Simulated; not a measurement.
# Al3GaIr: a trial structure relaxed, part 3 of 3

Where does this trial cell of Al3GaIr go when cell and atoms are let free?

DFT PBE, scalar-relativistic, plane waves, PAW.

### Step 5. Relaxation on the finer mesh

The end of the coarse run is made exact in the group found at a tolerance of 0.06 Å and reduced to its primitive cell.

The input, input.yaml:

```yaml
crystal:
  lattice:
    - [3.3876851413, 0.0, 0.0]
    - [0.0, 3.3876851413, 0.0]
    - [0.0, 0.0, 7.8690141771]
  atoms:
    - { symbol: Al, position: [0.0, 0.0, 0.833868279] }
    - { symbol: Al, position: [0.0, 0.0, 0.166131721] }
    - { symbol: Al, position: [0.0, 0.0, 0.5] }
    - { symbol: Ga, position: [0.5, 0.5, 0.5] }
    - { symbol: Ir, position: [0.5, 0.5, 0.0] }
basis:
  ecutwfc: 420
kpoints:
  mp_grid: { grid: [12, 12, 6] }
hamiltonian:
  xc: pbe
scf:
  occupations: { method: gaussian, width: 0.1 }
output:
  forces: true
  stress: true
  eigenvalues: true
relax:
  adjacent_minimum: "off"
  f_tol: 0.01
  max_steps: 80
  cell: { stress_tol: 0.05 }
```

On the command line:

```sh
dft run input.yaml --threads 1 --pin off --max-ram 2560MiB --backend cpu --events-out ev --progress --plain --runs-dir out
```

What it wrote:

```text
Warning: RAYON_NUM_THREADS=1 ignored (pool sized by the plan → 1); use --threads N
Engine: dft, x86_64-unknown-linux-gnu
Pseudopotentials: kind: paw
Pseudopotential: Al, paw, valence charge 3, recommended cutoff 420 eV (normal), Al.paw
Pseudopotential: Ga, paw, valence charge 13, recommended cutoff 420 eV (normal), Ga.paw
Pseudopotential: Ir, paw, valence charge 17, recommended cutoff 420 eV (normal), Ir.paw
Functional definition: PBE
  parameter kappa = 0.804
  parameter beta = 0.06672455060314922
  exchange = pbe_x(kappa = kappa, mu = beta*pi^2/3)
  correlation = pbe_c(beta = beta)
Crystal: 5 atoms, lattice volume = 90.308 Å³
Basis set: ecut = 420 eV, 1799 PW (Γ), exchange–correlation on 48×48×108 points (8 copies of the dense FFT grid, shifted against one another)
Bands: 25, of which v1, the nominal top of the filled ones, is band 20 counted from 1 (19 counted from 0)
Symmetry: 16 space group operations
Space group: P4/mmm (ITA 123), of the structure as read, at distance tolerance 4.5e-5 Å
k-points: 112 of 864
Non-local potential: Al, projectors of the file, l = 0: 2, l = 1: 2, l = 2: 1
Non-local potential: Ga, projectors of the file, l = 0: 2, l = 1: 2, l = 2: 3, l = 3: 1
Non-local potential: Ir, projectors of the file, l = 0: 3, l = 1: 2, l = 2: 2, l = 3: 1
PAW form: soft (Blöchl's): semilocal exchange-correlation on the pseudo side does not see the compensation charge
PAW one-centre angular grid: Al, 110 points (default); XC on 64 Gauss nodes
PAW one-centre angular grid: Ga, 590 points (default); XC on 64 Gauss nodes
PAW one-centre angular grid: Ir, 590 points (default); XC on 64 Gauss nodes
Initial density: superposition of atomic densities (neutral atoms: chi_scale 0, normalization atom), corrected by the library's trained network
Initial wavefunctions: pseudopotential atomic-orbital guess
Functional: x = pbe(κ = 0.804, μ = 0.2195149727645171), c = pbe(β = 0.06672455060314922)
SCF iter   1: F=—  HF=-17330.342314 eV  |F-HF|=—  |Δ(HF+E_count)|=         —  Δρ=4.09e-3  dr2=8.31e-2  ethr=1.77e-3  ⟨swp⟩=6.8  Hψ=13464  notcnv=0
preconditioner: auto → Kerker (q_TF=auto, 2.372 Å⁻¹)  [metal: Δε(μ)=0.005 eV  Ē_g=10.009 eV  σ=0.100 eV  W_gap=0.03  n_scr=16 (ndim 8)  ℏωp=21.8 eV  f_vac=0.000  D(μ)=3.14/eV (n_scr^D=26)]
SCF iter   2: F=—  HF=-17330.338267 eV  |F-HF|=—  |Δ(HF+E_count)|=   4.05e-3  Δρ=2.33e-3  dr2=3.57e-2  ethr=2.13e-4  ⟨swp⟩=1.0  Hψ=3696  notcnv=0
SCF iter   3: F=—  HF=-17330.334792 eV  |F-HF|=—  |Δ(HF+E_count)|=   3.47e-3  Δρ=5.60e-4  dr2=5.75e-4  ethr=9.15e-5  ⟨swp⟩=1.4  Hψ=2770  notcnv=0  defer=1
SCF iter   4: F=—  HF=-17330.334765 eV  |F-HF|=—  |Δ(HF+E_count)|=   2.72e-5  Δρ=3.43e-4  dr2=1.09e-4  ethr=1.47e-6  ⟨swp⟩=2.0  Hψ=4352  notcnv=0  defer=1
SCF iter   5: F=—  HF=-17330.334691 eV  |F-HF|=—  |Δ(HF+E_count)|=   7.39e-5  Δρ=8.95e-5  dr2=5.63e-6  ethr=2.80e-7  ⟨swp⟩=2.0  Hψ=3996  notcnv=0  defer=1
SCF iter   6: F=—  HF=-17330.334752 eV  |F-HF|=—  |Δ(HF+E_count)|=   6.07e-5  Δρ=2.25e-5  dr2=5.66e-7  ethr=1.44e-8  ⟨swp⟩=2.0  Hψ=4385  notcnv=0  defer=1
SCF iter   7: F=-17330.334752 eV  HF=-17330.334752 eV  |F-HF|=1.15e-8  |Δ(HF+E_count)|=   3.89e-8  Δρ=7.15e-6  dr2=4.83e-8  ethr=2.56e-10  ⟨swp⟩=7.4  Hψ=12376  notcnv=0
SCF 1 converged in 7 iterations: F = -17330.334752 eV  dr2 = 4.83e-8
relax step   1: F+E_penalty+E_count = -17330.33475209 eV  Δ(F+E_penalty+E_count) = +0.000e0 eV  max|allowed force component| = 3.900e-2 eV/Å  Δτ_max = 0.0000 Å  P = -0.177 GPa  Ω = 90.308 Å³  (7 SCF iters, dr2 threshold 1.00e-7 eV, accepted)
Crystal: 5 atoms, lattice volume = 90.214 Å³
Basis set: ecut = 420 eV, 1779 PW (Γ), exchange–correlation on 48×48×108 points (8 copies of the dense FFT grid, shifted against one another)
Initial density: handed on by an earlier stage of this run
Initial wavefunctions: those handed on with the density
iter 1 solved again at ethr=7.99e-6 eV; its pass at ethr=3.10e-3 eV (dr2=3.11e-3 eV) is discarded
SCF iter   1: F=—  HF=-17330.336583 eV  |F-HF|=—  |Δ(HF+E_count)|=         —  Δρ=9.77e-4  dr2=2.88e-3  ethr=7.99e-6  ⟨swp⟩=2.1  Hψ=13141  notcnv=0
preconditioner: auto → Kerker (q_TF=auto, 2.372 Å⁻¹)  [metal: Δε(μ)=0.012 eV  Ē_g=10.013 eV  σ=0.100 eV  W_gap=0.07  n_scr=16 (ndim 8)  ℏωp=21.8 eV  f_vac=0.000  D(μ)=2.88/eV (n_scr^D=18)]
SCF iter   2: F=—  HF=-17330.336427 eV  |F-HF|=—  |Δ(HF+E_count)|=   1.56e-4  Δρ=4.36e-4  dr2=9.09e-4  ethr=7.38e-6  ⟨swp⟩=1.0  Hψ=2800  notcnv=0
SCF iter   3: F=—  HF=-17330.336346 eV  |F-HF|=—  |Δ(HF+E_count)|=   8.11e-5  Δρ=9.01e-5  dr2=4.90e-5  ethr=2.33e-6  ⟨swp⟩=1.0  Hψ=2803  notcnv=0
SCF iter   4: F=—  HF=-17330.336387 eV  |F-HF|=—  |Δ(HF+E_count)|=   4.04e-5  Δρ=2.53e-5  dr2=4.61e-7  ethr=1.26e-7  ⟨swp⟩=1.5  Hψ=2946  notcnv=0
SCF iter   5: F=—  HF=-17330.336387 eV  |F-HF|=—  |Δ(HF+E_count)|=   1.06e-7  Δρ=1.85e-5  dr2=2.38e-7  ethr=1.18e-9  ⟨swp⟩=2.0  Hψ=4501  notcnv=0
SCF iter   6: F=-17330.336386 eV  HF=-17330.336386 eV  |F-HF|=3.39e-9  |Δ(HF+E_count)|=   2.72e-7  Δρ=4.42e-6  dr2=1.63e-8  ethr=6.11e-10  ⟨swp⟩=5.5  Hψ=10779  notcnv=0
SCF 2 converged in 6 iterations: F = -17330.336386 eV  dr2 = 1.63e-8
relax step   2: F+E_penalty+E_count = -17330.33638646 eV  Δ(F+E_penalty+E_count) = -1.634e-3 eV  max|allowed force component| = 5.679e-3 eV/Å  Δτ_max = 0.0034 Å  P = -0.089 GPa  Ω = 90.214 Å³  energy of the carried Pulay correction = +3.139e-5 eV  (6 SCF iters, dr2 threshold 5.00e-7 eV, accepted)
Crystal: 5 atoms, lattice volume = 90.124 Å³
iter 1 solved again at ethr=3.96e-7 eV; its pass at ethr=3.10e-3 eV (dr2=1.55e-4 eV) is discarded
SCF iter   1: F=—  HF=-17330.336471 eV  |F-HF|=—  |Δ(HF+E_count)|=         —  Δρ=2.23e-4  dr2=1.48e-4  ethr=3.96e-7  ⟨swp⟩=3.0  Hψ=14300  notcnv=0
preconditioner: auto → Kerker (q_TF=auto, 2.373 Å⁻¹)  [metal: Δε(μ)=0.012 eV  Ē_g=10.019 eV  σ=0.100 eV  W_gap=0.07  n_scr=16 (ndim 8)  ℏωp=21.8 eV  f_vac=0.000  D(μ)=2.83/eV (n_scr^D=16)]
SCF iter   2: F=—  HF=-17330.336464 eV  |F-HF|=—  |Δ(HF+E_count)|=   7.06e-6  Δρ=1.05e-4  dr2=4.76e-5  ethr=3.80e-7  ⟨swp⟩=1.0  Hψ=2800  notcnv=0
SCF iter   3: F=—  HF=-17330.336500 eV  |F-HF|=—  |Δ(HF+E_count)|=   3.60e-5  Δρ=2.19e-5  dr2=2.33e-6  ethr=1.22e-7  ⟨swp⟩=1.1  Hψ=2811  notcnv=0
SCF iter   4: F=—  HF=-17330.336499 eV  |F-HF|=—  |Δ(HF+E_count)|=   3.98e-7  Δρ=1.01e-5  dr2=1.13e-7  ethr=5.96e-9  ⟨swp⟩=2.0  Hψ=3734  notcnv=0
iter 5 did not close the SCF: its close was put off for the readings that it lacked (scf_convergence_deferred on its scf_iter line)
SCF iter   5: F=-17330.336499 eV  HF=-17330.336499 eV  |F-HF|=2.16e-8  |Δ(HF+E_count)|=   4.67e-8  Δρ=4.02e-6  dr2=1.19e-8  ethr=2.90e-10  ⟨swp⟩=2.0  Hψ=4275  notcnv=0
SCF iter   6: F=-17330.336499 eV  HF=-17330.336499 eV  |F-HF|=6.98e-10  |Δ(HF+E_count)|=   7.71e-9  Δρ=1.40e-6  dr2=2.16e-9  ethr=3.05e-11  ⟨swp⟩=2.0  Hψ=8603  notcnv=0
SCF 3 converged in 6 iterations: F = -17330.336499 eV  dr2 = 2.16e-9
relax step   3: F+E_penalty+E_count = -17330.33649920 eV  Δ(F+E_penalty+E_count) = -1.127e-4 eV  max|allowed force component| = 5.224e-3 eV/Å  Δτ_max = 0.0004 Å  P = +0.030 GPa  Ω = 90.124 Å³  energy of the carried Pulay correction = +6.125e-5 eV  (6 SCF iters, dr2 threshold 7.11e-8 eV, accepted)
Initial wavefunctions: pseudopotential atomic-orbital guess (no wavefunctions were taken with the density)
iter 1 solved again at ethr=1.18e-7 eV; its pass at ethr=3.10e-3 eV (dr2=4.60e-5 eV) is discarded
SCF iter   1: F=—  HF=-17330.336393 eV  |F-HF|=—  |Δ(HF+E_count)|=         —  Δρ=3.65e-5  dr2=6.36e-8  ethr=1.18e-7  ⟨swp⟩=3.0  Hψ=20298  notcnv=0
preconditioner: auto → Kerker (q_TF=auto, 2.373 Å⁻¹)  [metal: Δε(μ)=0.013 eV  Ē_g=10.019 eV  σ=0.100 eV  W_gap=0.08  n_scr=16 (ndim 8)  ℏωp=21.8 eV  f_vac=0.000  D(μ)=2.82/eV (n_scr^D=16)]
SCF iter   2: F=—  HF=-17330.336447 eV  |F-HF|=—  |Δ(HF+E_count)|=   5.44e-5  Δρ=1.84e-5  dr2=1.15e-8  ethr=1.63e-10  ⟨swp⟩=2.2  Hψ=5030  notcnv=0
SCF iter   3: F=—  HF=-17330.336449 eV  |F-HF|=—  |Δ(HF+E_count)|=   1.45e-6  Δρ=7.31e-6  dr2=1.95e-9  ethr=2.96e-11  ⟨swp⟩=1.0  Hψ=2800  notcnv=0
iter 4 did not close the SCF: its close was put off for the readings that it lacked (scf_convergence_deferred on its scf_iter line)
SCF iter   4: F=-17330.336449 eV  HF=-17330.336449 eV  |F-HF|=3.64e-11  |Δ(HF+E_count)|=   2.69e-7  Δρ=2.28e-7  dr2=4.67e-11  ethr=5.00e-12  ⟨swp⟩=2.5  Hψ=4327  notcnv=0
iter 5 did not close the SCF: its close was put off for the readings that it lacked (scf_convergence_deferred on its scf_iter line)
SCF iter   5: F=-17330.336449 eV  HF=-17330.336449 eV  |F-HF|=2.55e-11  |Δ(HF+E_count)|=    0.00e0  Δρ=1.44e-7  dr2=1.66e-11  ethr=1.00e-12  ⟨swp⟩=2.0  Hψ=3360  notcnv=0
SCF iter   6: F=-17330.336449 eV  HF=-17330.336449 eV  |F-HF|=3.64e-12  |Δ(HF+E_count)|=  7.28e-12  Δρ=5.70e-8  dr2=3.72e-12  ethr=1.00e-12  ⟨swp⟩=3.0  Hψ=8829  notcnv=0
SCF 4 converged in 6 iterations: F = -17330.336449 eV  dr2 = 3.72e-12
relax step   4: F+E_penalty+E_count = -17330.33644901 eV  Δ(F+E_penalty+E_count) = +5.019e-5 eV  max|allowed force component| = 5.191e-3 eV/Å  Δτ_max = 0.0000 Å  P = +0.030 GPa  Ω = 90.124 Å³  stress off target by 3.46e-2 GPa  SCF on the basis re-selected at this cell (its energy is not comparable with the rows above)  (6 SCF iters)
basis re-selected at this cell: Δ(F+E_penalty+E_count) = +5.019e-5 eV, ΔP = -0.000 GPa vs the last step (what re-selecting the basis moved, of the pressure what is left beyond the Pulay correction that the steps carried, after the strain that the cell walked since its last selection, with what the two solves' SCF thresholds leave and, on support functions, any second-order correction that the steps lacked; it is no measure of the basis error at this ecutwfc). This SCF's stress stands 3.46e-2 GPa from its target on what of the cell is left free (relax.cell.stress_tol is 5.00e-2 GPa) and its largest allowed force component is 5.19e-3 eV/Å (relax.f_tol is 1.00e-2 eV/Å): within both
SCF converged after 6 iterations
Free energy (F): -17330.336449 eV
Harris-Foulkes:  -17330.336449 eV  (|F-HF|=3.64e-12)
Internal energy: -17330.322359 eV  (E = F + TS)
E sigma→0 (E₀):  -17330.329404 eV
Entropy (-TS):   -0.014090 eV (-2.818 meV/atom)
Fermi energy:    9.745589 eV
--- Per-component energies (eV) ---
  E_band       = -323.442283
  E_kinetic    = 806.114189
  E_local      = -4464.350972  (includes V_loc(G=0)·N_el)
  E_nonlocal   = 525.271337
  E_hartree    = 1948.905669
  E_xc         = -456.214968
  E_vxc        = -444.433046  (∫ρ·V_xc dr)
  E_paw        = -12608.438093  (= ΣΔE_a)
  E_vpaw       = -643.855002  (= ΣTr[D̂ρ^β])
  E_aug_tail   = -0.000059  (compensation charges beyond the density's cutoff)
  E_ewald      = -3081.609461
  E_smearing   = -0.014090  (= −TS)
  E_closure    = -0.000000  (closes the sum)
  Σ components = -17330.336449   (vs F -17330.336449, Δ=0.00e0)
--- Forces (eV/Å), atoms counted from 1 ---
  atom   1  Al     0.00000000     0.00000000    -0.00519107
  atom   2  Al     0.00000000     0.00000000     0.00519107
  atom   3  Al     0.00000000     0.00000000     0.00000000
  atom   4  Ga    -0.00000000    -0.00000000     0.00000000
  atom   5  Ir    -0.00000000    -0.00000000     0.00000000
  max |Σ_I F_I| component: 1.73e-18 eV/Å
--- Stress (GPa, compression-positive) ---
        0.034629       0.000000       0.000000
        0.000000       0.034629       0.000000
        0.000000       0.000000       0.019589
  P = ⅓ Tr σ = 0.0296 GPa (0.296 kbar)
--- Band table (eV; the first three rows and the last of 112) ---
  k-point 0: bands = ["-81.8429", "-38.8154", "-38.8154", "-38.5751", "-5.4611", "-5.4577", "-5.4472", "-5.3277", "-5.3277", "-0.9187", "0.9127", "3.3749", "6.1146", "6.7612", "7.8925", "7.8925", "8.2101", "9.1910", "10.7060", "10.7629", "10.7629", "13.5606", "13.5606", "14.0978", "14.7284"]
  k-point 1: bands = ["-81.8429", "-38.8154", "-38.8154", "-38.5751", "-5.4611", "-5.4577", "-5.4472", "-5.3277", "-5.3277", "-0.8844", "0.7796", "3.6328", "6.1147", "6.5567", "7.8895", "7.8895", "8.2102", "8.8381", "10.7906", "10.7906", "11.2686", "13.4600", "13.4600", "14.0690", "14.7221"]
  k-point 2: bands = ["-81.8429", "-38.8154", "-38.8154", "-38.5751", "-5.4611", "-5.4577", "-5.4472", "-5.3277", "-5.3277", "-0.8048", "0.5362", "4.2530", "5.9742", "6.1149", "7.8834", "7.8834", "8.2102", "8.4796", "10.8491", "10.8491", "12.1272", "13.2748", "13.2748", "14.0154", "14.7902"]
  k-point 111: bands = ["-81.8413", "-38.8489", "-38.8489", "-38.5688", "-5.5788", "-5.3642", "-5.3642", "-5.3416", "-5.2840", "3.3049", "5.1104", "5.4392", "5.4392", "6.1761", "6.5931", "6.5931", "7.7921", "7.8223", "7.8223", "8.8272", "9.3973", "10.4746", "11.6695", "13.1864", "13.1864"]
--- Relaxed structure (3 steps of the walk, 3 accepted, 1 SCFs on fresh bases) ---
  F+E_penalty+E_count = -17330.33644901 eV   max|allowed force component| = 5.191e-3 eV/Å   (the final SCF, on the basis selected at the relaxed cell)
  cell:  # Å, volume = 90.1238 Å³
    - [3.3772557322018666, 1.090676576312184e-34, 0.0]
    - [7.27117717541456e-35, 3.3772557322018666, 0.0]
    - [0.0, 0.0, 7.9015380112685545]
  atoms:
    - { symbol: Al, position: [-2.0963774299292295e-35, -2.4872274592380683e-36, 0.8334860558790532] }
    - { symbol: Al, position: [-2.451695638391811e-35, -2.4872274592380683e-36, 0.16651394412094672] }
    - { symbol: Al, position: [3.0557365927781983e-35, -7.1063641692516235e-37, 0.4999999999999999] }
    - { symbol: Ga, position: [0.5, 0.5, 0.4999999999999999] }
    - { symbol: Ir, position: [0.5, 0.5, 1.1022495556210266e-20] }
```

It took 26 s on 1 thread of Intel Xeon 6975P-C (Granite Rapids), shared host; peak memory 0.53 GiB.

Relaxation path:

```csv
step,E - E(step 1) (eV/cell),largest force component (eV/Å),pressure (GPa),volume (Å³)
1,0.0000,0.0390,-0.18,90.31
2,-0.0016,0.0057,-0.09,90.21
3,-0.0017,0.0052,0.03,90.12
4,-0.0017,0.0052,0.03,90.12
```

Step 1 is the start. Step 4 repeats the geometry before it on a plane-wave basis chosen anew for that cell, so its energy need not be comparable with the rows above.

|  | before | after | change |
| --- | --- | --- | --- |
| a (Å) | 3.388 | 3.377 | -0.3 % |
| b (Å) | 3.388 | 3.377 | -0.3 % |
| c (Å) | 7.869 | 7.902 | +0.4 % |
| volume (Å³/atom) | 18.06 | 18.02 | -0.2 % |
| shortest distance (Å) | 2.395 | 2.388 | -0.3 % |
| space group (0.01 Å) | P4/mmm | P4/mmm | same |

Forces and stress were held to the start's 16 operations: a distortion of lower symmetry was not tested.

### Step 6. Changing settings: dispersion d4

The input, input.yaml:

```yaml
crystal:
  lattice:
    - [3.3772557322, 0.0, 0.0]
    - [0.0, 3.3772557322, 0.0]
    - [0.0, 0.0, 7.9015380113]
  atoms:
    - { symbol: Al, position: [0.0, 0.0, 0.8334860559] }
    - { symbol: Al, position: [0.0, 0.0, 0.1665139441] }
    - { symbol: Al, position: [0.0, 0.0, 0.5] }
    - { symbol: Ga, position: [0.5, 0.5, 0.5] }
    - { symbol: Ir, position: [0.5, 0.5, 0.0] }
basis:
  ecutwfc: 420
kpoints:
  mp_grid: { grid: [12, 12, 6] }
hamiltonian:
  xc: pbe
  dispersion: d4
scf:
  occupations: { method: gaussian, width: 0.1 }
output:
  forces: true
  eigenvalues: true
  stress: true
```

On the command line:

```sh
dft run input.yaml --threads 1 --pin off --max-ram 2560MiB --backend cpu --events-out ev --progress --plain --runs-dir out
```

What it wrote, cut to the lines that bear on the results:

```text
Warning: RAYON_NUM_THREADS=1 ignored (pool sized by the plan → 1); use --threads N
[...]
[... 5 set-up lines as earlier in the session ...]
[...]
Crystal: 5 atoms, lattice volume = 90.124 Å³
[...]
  atom   2  Al     0.00000000     0.00000000     0.00033273
  atom   3  Al    -0.00000000     0.00000000     0.00000000
  atom   4  Ga     0.00000000     0.00000000     0.00000000
  atom   5  Ir     0.00000000     0.00000000     0.00000000
[...]
--- Stress (GPa, compression-positive) ---
       -3.560782       0.000000       0.000000
        0.000000      -3.560782       0.000000
        0.000000       0.000000      -3.730657
  P = ⅓ Tr σ = -3.6174 GPa (-36.174 kbar)
--- Band table (eV; the first three rows and the last of 112) ---
[... band rows left out ...]
[...]
```

Run time: 5.9 s. Hardware: 1 thread of Intel Xeon 6975P-C (Granite Rapids), shared host; peak memory 0.52 GiB.

| run | ending | energy change | pressure (GPa) | gap (eV) | force (eV/Å) | cycles | time |
| --- | --- | --- | --- | --- | --- | --- | --- |
| step 5 | converged | 0 | 0.0 | 0.00 | 0.01 | - | 26 s |
| variant | converged | -425.5 meV/atom (offset of the dispersion model) | -3.6 | 0.00 | 0.00 | 7 | 5.9 s |

Changing the dispersion term moves the energy by -425.5 meV/atom, and the pressure goes from 0.0 to -3.6 GPa. The dispersion term adds attraction between atoms and pulls the pressure down.

### Step 7. What came out

The summary covers parts 1 to 3. Changes of volume or cell count from the first structure of part 1.

| quantity | value |
| --- | --- |
| symmetry at the end (tolerance 0.05 Å) | space group P4/mmm (No. 123) |
| conventional cell | a = 3.377 Å, b = 3.377 Å, c = 7.902 Å, α = 90.00°, β = 90.00°, γ = 90.00° |
| volume | 18.02 Å³/atom |
| energy over the elements | +0.10 eV/atom |
| gap on the mesh | none (metal) |

The space group P4/mmm (No. 123) is kept, and the volume per atom grows by 17.7 % from the first guess. With a positive formation energy it can't be a ground state. No finished test with a distortion of lower symmetry is shown, so the end may be a saddle point. The runs treat Ir without spin-orbit coupling. Where forces pass 15 eV/Å atoms stand far too close, the PAW spheres overlap strongly and those numbers are rough. Other magnetic orders were not searched.
